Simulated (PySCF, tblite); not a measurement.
**C₄H₁₀SSe: geometry, infrared bands and NMR shifts**

Aim: predict the infrared bands and NMR shifts of C₄H₁₀SSe (`C[Se][C@H](C)CS`).

The runs use tblite 0.8.0 and PySCF 2.14.0, with density-fitted response routines of our own; the level of theory stands in each step. All values are computed, except where a source is named. Atoms are numbered from 0 throughout.

### 1 The starting structure

16 atoms, charge 0, multiplicity 1; geometry from: force field or distance geometry start.

Bonds of the start (Å): C0–Se1 1.96, Se1–C2 1.93, C2–C3 1.50, C2–C4 1.54, C4–S5 1.83, C0–H6 1.10, C0–H7 1.10, C0–H8 1.12, C2–H9 1.11, C3–H10 1.12, C3–H11 1.12, C3–H12 1.10, C4–H13 1.11, C4–H14 1.11, S5–H15 1.43.

### 2 Optimising the geometry with GFN2-xTB

Job settings and geometry (Å):

```
{"job": {"kind": "relax", "xc": "GFN2-xTB", "basis": "xTB"}, "charge": 0, "multiplicity": 1}
C      2.819800    -0.080700    -0.134100
Se     1.221000    -0.955600    -0.841900
C     -0.283000    -0.113200     0.021400
C     -0.983500    -1.013700     0.994200
C     -1.283000     0.422500    -1.016000
S     -2.667700     1.198900    -0.113900
H      3.731700    -0.648300    -0.386300
H      2.880700     0.923900    -0.584100
H      2.709000    -0.039800     0.982500
H      0.068500     0.779300     0.570100
H     -1.960500    -1.405400     0.614000
H     -0.388000    -1.928400     1.230400
H     -1.192900    -0.431600     1.909800
H     -1.613100    -0.453600    -1.611200
H     -0.777800     1.181000    -1.656700
H     -2.288900     2.573500     0.010500
```

Run with:

```bash
> OMP_NUM_THREADS=1 python probes_run.py task.json out
```

One launch serves the whole session: the jobs run in the order shown.

The log of the run:

```text
step      E/eV     max force
  0    -545.55075    1.725
  1    -545.74494    1.162
  2    -545.83635    0.510
  3    -545.87102    0.627
  4    -545.92595    0.619
  5    -545.94990    0.495
  6    -545.96311    0.430
  7    -545.97266    0.262
  8    -545.97947    0.274
  9    -545.98395    0.209
 10    -545.98709    0.162
 11    -545.98990    0.166
 12    -545.99379    0.256
 13    -545.99820    0.306
 14    -546.00217    0.224
 15    -546.00557    0.118
 16    -546.00867    0.142
 17    -546.01205    0.237
 18    -546.01646    0.268
 19    -546.02123    0.185
 20    -546.02518    0.152
 21    -546.02799    0.128
 22    -546.03047    0.155
 23    -546.03302    0.142
 24    -546.03568    0.137
 25    -546.03858    0.162
 26    -546.04213    0.175
 27    -546.04677    0.179
 28    -546.05298    0.174
 29    -546.06083    0.207
 30    -546.06835    0.220
 31    -546.07352    0.189
 32    -546.06840    0.592
 33    -546.08143    0.196
 34    -546.08430    0.107
 35    -546.08804    0.109
 36    -546.08974    0.112
 37    -546.09244    0.107
 38    -546.09537    0.105
 39    -546.09796    0.097
 40    -546.10008    0.129
 41    -546.10232    0.112
 42    -546.10448    0.099
 43    -546.10624    0.123
 44    -546.10791    0.108
 45    -546.10923    0.101
 46    -546.11042    0.068
 47    -546.11132    0.070
 48    -546.11240    0.091
 49    -546.11334    0.112
 50    -546.11420    0.098
 51    -546.11495    0.062
 52    -546.11574    0.069
 53    -546.11660    0.074
 54    -546.11746    0.073
 55    -546.11819    0.067
 56    -546.11874    0.076
 57    -546.11919    0.060
 58    -546.11959    0.065
 59    -546.11998    0.051
 60    -546.12033    0.044
 61    -546.12048    0.033
 62    -546.12065    0.029
 63    -546.12079    0.035
 64    -546.12094    0.042
 65    -546.12111    0.041
 66    -546.12131    0.031
 67    -546.12152    0.033
 68    -546.12174    0.031
 69    -546.12194    0.040
 70    -546.12213    0.032
 71    -546.12233    0.030
 72    -546.12255    0.031
 73    -546.12276    0.031
 74    -546.12291    0.031
 75    -546.12303    0.028
 76    -546.12315    0.026
 77    -546.12329    0.024
 78    -546.12346    0.035
 79    -546.12364    0.037
 80    -546.12383    0.034
 81    -546.12401    0.025
 82    -546.12417    0.024
 83    -546.12427    0.023
 84    -546.12432    0.019
 85    -546.12435    0.016
 86    -546.12438    0.012
 87    -546.12442    0.014
 88    -546.12445    0.014
 89    -546.12448    0.014
 90    -546.12451    0.014
 91    -546.12455    0.017
 92    -546.12464    0.026
 93    -546.12477    0.029
 94    -546.12490    0.035
 95    -546.12508    0.041
 96    -546.12535    0.044
 97    -546.12579    0.055
 98    -546.12640    0.054
 99    -546.12704    0.044
100    -546.12751    0.048
101    -546.12778    0.042
102    -546.12780    0.087
103    -546.12808    0.036
104    -546.12820    0.033
105    -546.12846    0.030
106    -546.12856    0.034
107    -546.12873    0.049
108    -546.12891    0.050
109    -546.12912    0.043
110    -546.12925    0.024
111    -546.12934    0.020
112    -546.12942    0.022
113    -546.12947    0.021
114    -546.12953    0.018
115    -546.12959    0.018
116    -546.12967    0.021
117    -546.12982    0.035
118    -546.13009    0.042
119    -546.13054    0.063
120    -546.13113    0.063
121    -546.13187    0.071
122    -546.13273    0.078
123    -546.13351    0.081
124    -546.13437    0.072
125    -546.13532    0.068
126    -546.13640    0.075
127    -546.13427    0.231
128    -546.13766    0.074
129    -546.13816    0.060
130    -546.13882    0.038
131    -546.13899    0.027
132    -546.13913    0.021
133    -546.13919    0.017
134    -546.13922    0.010
135    -546.13924    0.011
136    -546.13925    0.009
```

Along the way: (not every step is listed)

| step | energy from step 0 (eV) | largest force (eV/Å) |
| --- | --- | --- |
| 0 | 0.0000 | 1.7254 |
| 1 | -0.1942 | 1.1618 |
| 2 | -0.2856 | 0.5100 |
| 3 | -0.3203 | 0.6271 |
| 4 | -0.3752 | 0.6193 |
| 5 | -0.3991 | 0.4955 |
| 6 | -0.4124 | 0.4297 |
| 7 | -0.4219 | 0.2618 |
| 8 | -0.4287 | 0.2743 |
| 20 | -0.4744 | 0.1518 |
| 32 | -0.5177 | 0.5922 |
| 44 | -0.5572 | 0.1080 |
| 56 | -0.5680 | 0.0762 |
| 68 | -0.5710 | 0.0311 |
| 80 | -0.5731 | 0.0342 |
| 92 | -0.5739 | 0.0257 |
| 104 | -0.5774 | 0.0329 |
| 116 | -0.5789 | 0.0210 |
| 128 | -0.5869 | 0.0737 |
| 131 | -0.5882 | 0.0275 |
| 132 | -0.5884 | 0.0207 |
| 133 | -0.5884 | 0.0166 |
| 134 | -0.5885 | 0.0103 |
| 135 | -0.5885 | 0.0114 |
| 136 | -0.5885 | 0.0091 |

Distances of close pairs at the start and the end, largest changes first:

| bond | before (Å) | after (Å) | change (Å) |
| --- | --- | --- | --- |
| S5–H15 | 1.431 | 1.332 | -0.099 |
| Se1–C2 | 1.928 | 2.006 | +0.078 |
| C0–H8 | 1.123 | 1.087 | -0.036 |
| C3–H10 | 1.119 | 1.089 | -0.031 |
| C3–H11 | 1.117 | 1.088 | -0.029 |
| C4–H14 | 1.114 | 1.091 | -0.023 |
| C2–C4 | 1.537 | 1.515 | -0.022 |
| C4–H13 | 1.109 | 1.091 | -0.019 |

The end geometry stands in the next job.

### 3 Harmonic vibrations with GFN2-xTB

Job settings and geometry (Å):

```
{"job": {"kind": "ir", "xc": "GFN2-xTB", "basis": "xTB"}, "charge": 0, "multiplicity": 1}
C      2.645954    -0.317062     0.028365
Se     1.192333    -0.630800    -1.240259
C     -0.295075     0.107605    -0.114616
C     -0.694269    -0.870566     0.972815
C     -1.444652     0.444945    -1.041941
S     -2.779220     1.351491    -0.182598
H      3.556964    -0.685994    -0.434701
H      2.731819     0.749874     0.221169
H      2.452677    -0.862018     0.948734
H      0.117392     1.024963     0.321331
H     -1.029063    -1.808250     0.532560
H      0.140462    -1.075925     1.639509
H     -1.510041    -0.454014     1.561924
H     -1.916846    -0.461807    -1.421779
H     -1.113599     1.053949    -1.884703
H     -2.062435     2.442553     0.082780
```

The log of the run:

```text
mode    cm-1     km/mol
  1      32.0      1.05
  2      77.6      3.91
  3     130.6      1.45
  4     132.7      1.98
  5     196.6     25.42
  6     203.8      0.26
  7     220.5     12.24
  8     226.2      4.59
  9     271.5      0.42
 10     410.8      2.07
 11     569.8     22.53
 12     579.0      5.30
 13     717.3      1.14
 14     781.9      5.03
 15     867.2     24.55
 16     880.0      7.24
 17     894.8      6.07
 18     929.6      4.53
 19    1010.5      3.22
 20    1061.9     22.53
 21    1127.4      1.38
 22    1150.4     38.58
 23    1204.4     14.87
 24    1238.6      3.32
 25    1282.1     11.66
 26    1298.9      2.22
 27    1408.2     12.29
 28    1428.4      5.79
 29    1434.7      8.79
 30    1438.4      1.68
 31    1484.5      3.38
 32    1486.1      5.16
 33    2429.3    124.87
 34    2900.1     25.89
 35    2967.9     12.53
 36    2995.4      4.76
 37    3001.0      7.36
 38    3013.0     11.10
 39    3017.0     29.61
 40    3027.2     19.28
 41    3031.3     11.89
 42    3033.7     10.55
```

The strongest bands and the atoms that carry them (share of the mass-weighted mode):

| cm⁻¹ | km/mol | atoms |
| --- | --- | --- |
| 197 | 25.4 | H15 54 %, S5 11 % |
| 570 | 22.5 | C0 72 %, Se1 16 % |
| 867 | 24.6 | H6 45 %, H8 26 %, C0 15 % |
| 1062 | 22.5 | H14 26 %, C2 19 %, C3 13 %, H13 12 % |
| 1150 | 38.6 | H9 40 %, H13 25 %, C2 17 % |
| 2429 | 124.9 | H15 97 % |
| 2900 | 25.9 | H9 93 % |
| 3017 | 29.6 | H12 87 % |

### 4 NMR shieldings: PBE0/pcSseg-1

Settings changed since step 3:

```diff
@@ -1,2 +1,2 @@
-{"job": {"kind": "ir", "xc": "GFN2-xTB", "basis": "xTB"}, "charge": 0, "multiplicity": 1}
+{"job": {"kind": "nmr", "xc": "PBE0", "basis": "pcSseg-1"}, "charge": 0, "multiplicity": 1}
 C      2.645954    -0.317062     0.028365
```

Level: GIAO PBE0/pcSseg-1 NMR shielding, non-relativistic, gas phase.

The log of the run:

```text
coarse grid: 59088 points
cycle   1  E = -2957.2341755713  dE = -6.464e-01  |g| = 7.169e-01  |ddm| = 3.606e+00
cycle   2  E = -2957.2408800280  dE = -6.704e-03  |g| = 4.796e-01  |ddm| = 6.258e-01
cycle   3  E = -2957.2684569892  dE = -2.758e-02  |g| = 1.286e-01  |ddm| = 3.999e-01
cycle   4  E = -2957.2719052682  dE = -3.448e-03  |g| = 3.177e-02  |ddm| = 1.583e-01
cycle   5  E = -2957.2721896728  dE = -2.844e-04  |g| = 7.819e-03  |ddm| = 4.250e-02
cycle   6  E = -2957.2722036688  dE = -1.400e-05  |g| = 1.553e-03  |ddm| = 7.922e-03
cycle   7  E = -2957.2722041438  dE = -4.751e-07  |g| = 7.450e-04  |ddm| = 2.172e-03
final grid: 123376 points
cycle   8  E = -2957.2722450723  dE =  1.494e-07  |g| = 1.198e-03  |ddm| = 2.699e-03
cycle   9  E = -2957.2722444400  dE =  6.322e-07  |g| = 1.937e-03  |ddm| = 3.109e-03
cycle  10  E = -2957.2722454679  dE = -1.028e-06  |g| = 7.565e-05  |ddm| = 1.923e-03
cycle  11  E = -2957.2722454693  dE = -1.393e-09  |g| = 9.295e-06  |ddm| = 8.103e-05
cycle  12  E = -2957.2722454693  dE = -3.729e-11  |g| = 4.828e-06  |ddm| = 1.439e-05
converged SCF energy = -2957.2722454693

GIAO shielding tensors (ppm)
atom      isotropic    diamagn.    paramagn.     s11        s22        s33       span
  0 C      171.193     248.226     -77.034    151.843    172.859    188.876     37.032
  1 Se    1521.981    2999.465   -1477.484   1078.936   1401.442   2085.564   1006.628
  2 C      132.859     247.015    -114.156    105.555    130.963    162.061     56.506
  3 C      164.997     247.757     -82.760    144.903    163.893    186.196     41.293
  4 C      149.045     247.821     -98.776    124.561    149.489    173.087     48.526
  5 S      579.060    1054.396    -475.337    417.037    504.950    815.192    398.155
  6 H       29.958      28.407       1.552     24.122     26.314     39.438     15.316
  7 H       29.563      30.196      -0.634     23.454     27.256     37.978     14.524
  8 H       29.389      30.343      -0.954     23.026     28.018     37.124     14.098
  9 H       29.553      33.751      -4.198     24.830     30.144     33.686      8.856
 10 H       30.829      30.680       0.149     26.973     28.668     36.845      9.872
 11 H       30.133      31.212      -1.079     24.809     29.697     35.894     11.085
 12 H       29.026      29.738      -0.712     22.513     29.187     35.377     12.864
 13 H       29.791      30.233      -0.442     23.868     30.701     34.804     10.936
 14 H       28.315      30.331      -2.016     20.037     31.397     33.511     13.474
 15 H       30.319      29.692       0.627     22.869     28.617     39.470     16.600
```

Run time: 34 s. Hardware: 1 thread of Intel Xeon 6975P-C, shared host; peak memory 0.85 GiB.

Shifts follow as δ = σ(reference) − σ, with reference shieldings (ppm) from runs at the same level and on the same kind of geometry: ¹H TMS 31.72, ¹³C TMS 186.9, ⁷⁷Se Me2Se 1758, ³³S CS2 504. The references are single molecules in the gas phase. Atoms listed in one row are averaged.

| atoms | environment | σ (ppm) | δ (ppm) |
| --- | --- | --- | --- |
| C2 | sp3 CH bonded to Se | 132.9 | 54.1 |
| C4 | sp3 CH2 bonded to S | 149.0 | 37.9 |
| C3 | methyl carbon | 165.0 | 21.9 |
| C0 | methyl carbon bonded to Se | 171.2 | 15.7 |
| H14 | hydrogen on an sp3 CH2 bonded to S | 28.31 | 3.40 |
| H9 | hydrogen on an sp3 CH bonded to Se | 29.55 | 2.16 |
| H6, H7, H8 | hydrogen on a methyl carbon bonded to Se | 29.64 | 2.08 |
| H13 | hydrogen on an sp3 CH2 bonded to S | 29.79 | 1.93 |
| H10, H11, H12 | hydrogen on a methyl carbon | 30.00 | 1.72 |
| H15 | hydrogen on a thiol sulfur | 30.32 | 1.40 |
| Se1 | selenium bonded to 2 C | 1522 | 236 |
| S5 | thiol sulfur | 579 | -75 |

The run also stored atomic charges by several schemes (e):

| atoms | Mulliken | IAO | Hirshfeld | ESP fit |
| --- | --- | --- | --- | --- |
| C0 | -0.34 | -0.53 | -0.14 | -0.53 |
| Se1 | -0.11 | 0.09 | 0.02 | -0.16 |
| C2 | -0.40 | -0.19 | -0.04 | -0.08 |
| C3 | -0.17 | -0.42 | -0.14 | -0.29 |
| C4 | -0.28 | -0.33 | -0.08 | -0.23 |
| S5 | -0.11 | -0.07 | -0.04 | -0.31 |

Mayer bond orders: C0–Se1 1.02, Se1–C2 0.99, C2–C3 0.99, C2–C4 0.97, C4–S5 1.03.

### 5 What came out

| quantity | value |
| --- | --- |
| strongest single infrared mode (GFN2-xTB) | 2429 cm⁻¹, 125 km/mol |
| zero-point energy (GFN2-xTB) | 79.5 kcal/mol |
| ¹³C shifts against TMS (PBE0/pcSseg-1) | 54.1, 37.9, 21.9, 15.7 ppm |
| ¹H shifts against TMS (PBE0/pcSseg-1, means over atoms taken as alike) | 3.40, 2.16, 2.08, 1.93, 1.72, 1.40 ppm |
| ⁷⁷Se shifts against Me2Se (PBE0/pcSseg-1) | 236 ppm |
| ³³S shifts against CS2 (PBE0/pcSseg-1) | -75 ppm |

In words: Relaxing lowered the energy by 0.588 eV in 136 steps; the close pair that moved most is S5–H15, from 1.431 to 1.332 Å. All 42 modes are real, so the xTB geometry is a minimum. The strongest single mode, at 2429 cm⁻¹, moves mainly H15. GFN2-xTB is a fitted tight-binding method: band positions and strengths are rough. Its intensities can rank the bands wrongly. At PBE0/pcSseg-1: The widest tensor belongs to Se1: span 1007 ppm, with a paramagnetic part of -1477 ppm. Spin-orbit coupling is left out, which matters for shieldings and couplings at and beside the heavy atoms.
